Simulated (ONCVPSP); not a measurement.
# Ni: generating and testing an ONCV potential

Task: generate the file, and judge it by its errors in other configurations, its logarithmic derivatives, its ghosts and its cutoff.

Method: ONCVPSP 4.0.1.1 (patched build), PBE, scalar-relativistic.

**1. Starting point**

Typed settings, in words:

* element: nickel (Ni, Z = 28)
* type: optimised norm-conserving Vanderbilt (ONCV)
* frozen core: [Ar]
* valence charge: 10
* reference configuration: 3d8 4s2
* partial waves: 4s: rc 1.78 bohr, ncon 3, nbas 6, qcut 3.5 1/bohr, 2 projectors, debl 3.8 Ha; p scattering state at 0.14 Ha: rc 1.86 bohr, ncon 4, nbas 7, qcut 3.5 1/bohr, 2 projectors, debl 2.6 Ha; 3d: rc 1.26 bohr, ncon 4, nbas 8, qcut 9.5 1/bohr, 3 projectors, debl 3.9 Ha
* local potential: polynomial inside 0.82 bohr (lpopt 5, dvloc0 3 Ha)
* core correction: not asked for

**2. Generating the potential**

Contents of Ni.dat:

```
# ATOM AND REFERENCE CONFIGURATION
# atsym  z   nc   nv     iexc    psfile
  Ni 28.00    5    2        4      upf
#
#   n    l    f
    1    0    2.00
    2    0    2.00
    2    1    6.00
    3    0    2.00
    3    1    6.00
    3    2    8.00
    4    0    2.00
#
# PSEUDOPOTENTIAL AND OPTIMIZATION
# lmax
    2
#
#   l,   rc,      ep,       ncon, nbas, qcut
    0    1.78    0.00    3    6    3.50
    1    1.86    0.14    4    7    3.50
    2    1.26    0.00    4    8    9.50
#
# LOCAL POTENTIAL
# lloc, lpopt,  rc(5),   dvloc0
    4    5    0.82    3.00
#
# VANDERBILT-KLEINMAN-BYLANDER PROJECTORs
# l, nproj, debl
    0    2    3.80
    1    2    2.60
    2    3    3.90
#
# MODEL CORE CHARGE
# icmod, fcfact, rcfact
    0    0.00    0.00
#
# LOG DERIVATIVE ANALYSIS
# epsh1, epsh2, depsh
   -2.00    5.00    0.02
#
# OUTPUT GRID
# rlmax, drl
    6.00    0.01
#
# TEST CONFIGURATIONS
# ncnf
    4
# nvcnf
#   n    l    f
    2
    3    2    8.00
    4    0    1.00
#
    2
    3    2    8.00
    4    0    0.00
#
    2
    3    2    7.00
    4    0    0.00
#
    2
    3    2    9.00
    4    0    1.00
#
```

On the command line:

```bash
oncvpsp.x < Ni.dat > Ni.out
```

The output, Ni.out (without the consistency checks and plot data):

```text
ONCVPSP  (Optimized Norm-Conservinng Vanderbilt PSeudopotential)
scalar-relativistic version 4.0.1.1, modified

#   n    l    f        energy (Ha)
    1    0    2.00    -3.0179302E+02
    2    0    2.00    -3.6081658E+01
    2    1    6.00    -3.1041524E+01
    3    0    2.00    -4.0813551E+00
    3    1    6.00    -2.6234603E+00
    3    2    8.00    -3.2611809E-01
    4    0    2.00    -2.0737762E-01

Reference configufation results
  iterations    31
  all-electron total energy (Ha)   -1.52053716D+03

Begin loop to  construct optimized pseudo wave functions
and semi-local pseudopoentials for all angular momenta

   Wellstate for l =  0  n =  6
     eigenvalue =   3.5926
     asymptotic potential =   4.0926
     half-point radius =  3.1720

Calculating optimized projector #   1

 for l=   0

    Fraction of norm inside rc  0.167362
    Optimizing pswf for qcut=   3.51 a_B^-1,  ecut=   6.16 Ha
    Residual kinetic energy error=  2.75D-04 Ha

    Energy error per electron        Cutoff
         Ha          eV             Ha
         0.01000     0.27211        3.25
         0.00100     0.02721        5.19
         0.00010     0.00272        8.69
         0.00001     0.00027       21.47

Calculating optimized projector #   2

 for l=   0

    Fraction of norm inside rc  0.116964
    Optimizing pswf for qcut=   3.51 a_B^-1,  ecut=   6.16 Ha
    Residual kinetic energy error=  9.67D-02 Ha

    Energy error per electron        Cutoff
         Ha          eV             Ha
         0.01000     0.27211       11.29
         0.00100     0.02721       21.79
         0.00010     0.00272       40.93
         0.00001     0.00027       85.52

   Wellstate for l =  1  n =  4
     eigenvalue =   0.1400
     asymptotic potential =   0.6400
     half-point radius =  3.5550

   Wellstate for l =  1  n =  6
     eigenvalue =   2.7400
     asymptotic potential =   3.2400
     half-point radius =  3.7963

Calculating optimized projector #   1

 for l=   1

    Fraction of norm inside rc  0.179915
    Optimizing pswf for qcut=   3.50 a_B^-1,  ecut=   6.13 Ha
    Residual kinetic energy error=  8.51D-04 Ha

    Energy error per electron        Cutoff
         Ha          eV             Ha
         0.01000     0.27211        1.66
         0.00100     0.02721        5.56
         0.00010     0.00272       38.25
         0.00001     0.00027       47.68

Calculating optimized projector #   2

 for l=   1

    Fraction of norm inside rc  0.134765
    Optimizing pswf for qcut=   3.50 a_B^-1,  ecut=   6.13 Ha
    Residual kinetic energy error=  6.37D-02 Ha

    Energy error per electron        Cutoff
         Ha          eV             Ha
         0.01000     0.27211       40.94
         0.00100     0.02721       56.86
         0.00010     0.00272       67.13
         0.00001     0.00027      101.37

   Wellstate for l =  2  n =  5
     eigenvalue =   3.5739
     asymptotic potential =   4.0739
     half-point radius =  2.5972

   Wellstate for l =  2  n =  6
     eigenvalue =   7.4739
     asymptotic potential =   7.9739
     half-point radius =  2.4403

Calculating optimized projector #   1

 for l=   2

    Fraction of norm inside rc  0.749386
    Optimizing pswf for qcut=   9.50 a_B^-1,  ecut=  45.13 Ha
    Residual kinetic energy error=  2.74D-03 Ha

    Energy error per electron        Cutoff
         Ha          eV             Ha
         0.01000     0.27211       40.43
         0.00100     0.02721       81.24
         0.00010     0.00272      148.43
         0.00001     0.00027      201.21

Calculating optimized projector #   2

 for l=   2

    Fraction of norm inside rc  0.103662
    Optimizing pswf for qcut=   9.50 a_B^-1,  ecut=  45.13 Ha
    Residual kinetic energy error=  9.05D-03 Ha

    Energy error per electron        Cutoff
         Ha          eV             Ha
         0.01000     0.27211       44.66
         0.00100     0.02721      110.59
         0.00010     0.00272      185.21
         0.00001     0.00027      206.94

Calculating optimized projector #   3

 for l=   2

    Fraction of norm inside rc  0.111712
    Optimizing pswf for qcut=   9.50 a_B^-1,  ecut=  45.13 Ha
    Residual kinetic energy error=  3.66D-02 Ha

    Energy error per electron        Cutoff
         Ha          eV             Ha
         0.01000     0.27211       51.25
         0.00100     0.02721       86.88
         0.00010     0.00272      208.94
         0.00001     0.00027      255.32

Construct Vanderbilt / Kleinmman-Bylander projectors

B matrix Hermiticity error, ll=   0
   1   2   -1.7862E-04

  Orthonormal projector coefficients  1.0729E+01  1.0651E+00

B matrix Hermiticity error, ll=   1
   1   2   -1.2125E-04

  Orthonormal projector coefficients  1.2856E+01  2.1980E+00

B matrix Hermiticity error, ll=   2
   1   2   -4.1118E-04
   1   3    4.8645E-04
   2   3    2.8873E-04

  Orthonormal projector coefficients -3.3120E+01 -8.8276E+00 -4.0003E+00

Pseudoatom total energy  -36.773456

Diagnostic tests using Vanderbilt-Kleinman-Bylander pseudopotentials
  1 or more projectors used as specified by nproj input data

   l    rcore       rmatch      e in        delta e   norm test  slope test

   0   1.7902961   1.8446533  -0.2073776  -0.0000067   0.9999979   1.0000756
   0   1.7902961   1.8446533   3.5926224  -0.0000755   1.0003538   1.0003538

   1   1.8668556   1.9235374   0.1400000   0.0000044   1.0000610   1.0000610
   1   1.8668556   1.9235374   2.7400000   0.0000139   0.9944300   0.9944300

   2   1.2654412   1.3038628  -0.3261181  -0.0000077   1.0001339   1.0001407
   2   1.2654412   1.3038628   3.5738819   0.0001112   1.0002963   1.0002963
   2   1.2654412   1.3038628   7.4738819   0.0001378   1.0004990   1.0004990

 Testing for bound ghosts
   n   l    E NL Schr. Eq   E Basis Diag.   E Cutoff

       0                       -2.472297     38.67  WARNING - GHOST(-)
   1   0       -0.207384       -0.184535     38.67

   2   1       -0.045073        0.022048     62.97

   3   2       -0.326126       -0.321218    276.82

 Testing for highly-localized positive-energy ghosts
       l    <radius>/rc     E Basis Diag.   E Cutoff

       1        0.319750        2.731078     62.97  WARNING - GHOST(+)

Test configuration 0

   n   l     f        eae           eps        diff
   1   0  2.0000 -301.79302479
   2   0  2.0000  -36.08165790
   2   1  6.0000  -31.04152425
   3   0  2.0000   -4.08135507
   3   1  6.0000   -2.62346029
   3   2  8.0000   -0.32611809   -0.32612579   -7.70D-06
   4   0  2.0000   -0.20737762   -0.20738428   -6.66D-06

    Total energies and differences
      AE_ref= -1.52053716D+03  AE_tst= -1.52053716D+03  dif=  0.00D+00
      PS_ref= -3.67734560D+01  PS_tst= -3.67734560D+01  dif= -3.55D-14
      PSP excitation error=  3.55D-14

Test configuration 1

   n   l     f        eae           eps        diff
   1   0  2.0000 -302.12970706
   2   0  2.0000  -36.41105929
   2   1  6.0000  -31.37153017
   3   0  2.0000   -4.41610021
   3   1  6.0000   -2.95872329
   3   2  8.0000   -0.65871516   -0.65674155    1.97D-03
   4   0  1.0000   -0.48450941   -0.48393803    5.71D-04

    Total energies and differences
      AE_ref= -1.52053716D+03  AE_tst= -1.52019455D+03  dif=  3.43D-01
      PS_ref= -3.67734560D+01  PS_tst= -3.64309679D+01  dif=  3.42D-01
      PSP excitation error=  1.23D-04

Test configuration 2

   n   l     f        eae           eps        diff
   1   0  2.0000 -302.52322818
   2   0  2.0000  -36.79354193
   2   1  6.0000  -31.75492161
   3   0  2.0000   -4.80484065
   3   1  6.0000   -3.34774717
   3   2  8.0000   -1.04241554   -1.03555001    6.87D-03

    Total energies and differences
      AE_ref= -1.52053716D+03  AE_tst= -1.51955692D+03  dif=  9.80D-01
      PS_ref= -3.67734560D+01  PS_tst= -3.57953277D+01  dif=  9.78D-01
      PSP excitation error=  2.11D-03

Test configuration 3

   n   l     f        eae           eps        diff
   1   0  2.0000 -303.27509033
   2   0  2.0000  -37.56643301
   2   1  6.0000  -32.52586860
   3   0  2.0000   -5.53382286
   3   1  6.0000   -4.06840434
   3   2  7.0000   -1.72953876   -1.72710387    2.43D-03

    Total energies and differences
      AE_ref= -1.52053716D+03  AE_tst= -1.51818005D+03  dif=  2.36D+00
      PS_ref= -3.67734560D+01  PS_tst= -3.44235611D+01  dif=  2.35D+00
      PSP excitation error=  7.22D-03

Test configuration 4

   n   l     f        eae           eps        diff
   1   0  2.0000 -301.61056432
   2   0  2.0000  -35.87778085
   2   1  6.0000  -30.83974589
   3   0  2.0000   -3.89575397
   3   1  6.0000   -2.44273859
   3   2  9.0000   -0.17070397   -0.16823060    2.47D-03
   4   0  1.0000   -0.16510629   -0.16662211   -1.52D-03

    Total energies and differences
      AE_ref= -1.52053716D+03  AE_tst= -1.52059584D+03  dif= -5.87D-02
      PS_ref= -3.67734560D+01  PS_tst= -3.68295694D+01  dif= -5.61D-02
      PSP excitation error= -2.56D-03
```

Wall time 5.4 s (1 thread of Neoverse-N1, shared host).

All-electron and pseudo partial waves u(r) = r·R(r), from the program's wave files:

```csv
r (bohr),3d AE,3d PS
0.093,0.0801,0.0102
0.186,0.3197,0.0766
0.279,0.5802,0.2315
0.372,0.7821,0.4635
0.465,0.9090,0.7223
0.558,0.9698,0.9448
0.651,0.9810,1.0851
0.744,0.9595,1.1257
0.837,0.9184,1.0747
0.930,0.8668,0.9671
1.023,0.8106,0.8509
1.116,0.7534,0.7609
1.209,0.6974,0.6975
1.302,0.6439,0.6438
1.395,0.5935,0.5934
1.488,0.5465,0.5464
1.581,0.5030,0.5029
1.674,0.4629,0.4628
1.767,0.4259,0.4259
1.860,0.3921,0.3920
1.953,0.3610,0.3609
2.046,0.3324,0.3324
2.139,0.3063,0.3062
2.232,0.2823,0.2822
2.325,0.2602,0.2602
2.418,0.2400,0.2399
```

**3. Transferability, from the output's test configurations**

The tests as a table, with energies relative to 3d8 4s2.

```csv
valence configuration,charge,ΔE all-electron (eV),error AE − PS (meV)
3d8 4s1,+1,9.323,+3.3
3d8 4s0,+2,26.674,+57
3d7 4s0,+3,64.140,+196
3d9 4s1,0,-1.597,-70
```

**4. Scattering by logarithmic derivatives**

Taken from the files of the generation run. The phase is arctan(r·R′/R) of the radial function R, unwrapped, with energies in Ha. A pole is an energy at which the radial function vanishes at the test radius. The pseudo phase is shifted by a multiple of π to meet the all-electron one at the reference energy. Levels narrower than the energy grid can be missing from the poles. The last column is the largest difference on the grid between −0.5 and +0.5 Ha.

| channel | radius (bohr) | reference (Ha) | poles AE | poles PS | window around the reference with phases within 0.05 rad (Ha) | largest difference near zero (rad) |
| --- | --- | --- | --- | --- | --- | --- |
| s | 1.81 | -0.21 | 2.94 | 2.94 | the whole range | 0.001 |
| p | 1.89 | 0.14 | 3.23 | 2.70, 3.28 | -1.9 to 2.7 | 0.007 |
| d | 1.28 | -0.33 | 0.63 | 0.63 | the whole range | 0.000 |

Phases (rad) along the scan:

```csv
E (Ha),p AE,p PS,s AE,s PS
-1.98,1.270,1.216,1.126,1.130
-1.62,1.203,1.168,1.038,1.037
-1.26,1.125,1.100,0.903,0.901
-0.90,1.014,0.997,0.674,0.672
-0.54,0.834,0.823,0.269,0.268
-0.18,0.506,0.502,-0.312,-0.312
0.18,-0.062,-0.063,-0.798,-0.798
0.54,-0.662,-0.667,-1.081,-1.082
0.90,-1.024,-1.032,-1.244,-1.246
1.26,-1.220,-1.228,-1.347,-1.348
1.62,-1.337,-1.344,-1.418,-1.419
1.98,-1.415,-1.420,-1.471,-1.472
2.34,-1.472,-1.475,-1.513,-1.514
2.70,-1.517,-1.517,-1.549,-1.550
3.06,-1.554,-4.694,-1.581,-1.581
3.42,-1.589,-4.724,-1.611,-1.611
3.78,-1.622,-4.752,-1.641,-1.641
4.14,-1.656,-4.780,-1.673,-1.674
4.50,-1.695,-4.808,-1.710,-1.713
4.86,-1.742,-4.840,-1.755,-1.763
```

**5. Convergence and ghost test**

From the same output: the cutoffs (Ha) at which the residual kinetic energy of the hardest occupied pseudo-wave falls to 1 and 0.1 mHa per electron are 81 Ha and 148 Ha.

The program's own ghost test: GHOST(-) flagged for s at -67.3 eV; GHOST(+) flagged for p at 74.3 eV.

Cutoff (Ha) at which the first wave of each channel reaches a given error (Ha per electron):

```csv
error,s,p,d
1.0e-02,3.2,1.7,40.4
3.2e-03,4.3,3.4,44.6
1.0e-03,5.2,5.6,81.2
3.2e-04,6.1,31.0,134.6
1.0e-04,8.7,38.2,148.4
3.2e-05,14.1,42.3,161.2
1.0e-05,21.5,47.7,201.2
```

**6. Outcome**

| quantity | value |
| --- | --- |
| cutoffs for 1 and 0.1 mHa per electron, occupied waves | 81 Ha and 148 Ha |
| bound ghosts | s at -67.27 eV |
| GHOST(+) flags | p at 74 eV |
| largest test error (AE − PS) | +196 meV, for 3d7 4s0 |
| largest phase difference near zero energy, channels read | 0.007 rad |

What this shows: It has a bound ghost (s), a state that the atom doesn't have, and that rules the file out. By total energies transferability is poor: the largest error is 196 meV on 64.1 eV, for 3d7 4s0. That test lies far up in energy; among those under 40 eV, nearer to bonding, the largest error is 70 meV. The potential is very hard: the looser tolerance needs 81 Ha. At the looser tolerance the 3d wave is the slowest; 4s needs 5 Ha. Near zero energy the phases of the channels with partial waves agree within 0.007 rad. The program also flags highly localised states, GHOST(+) (p).
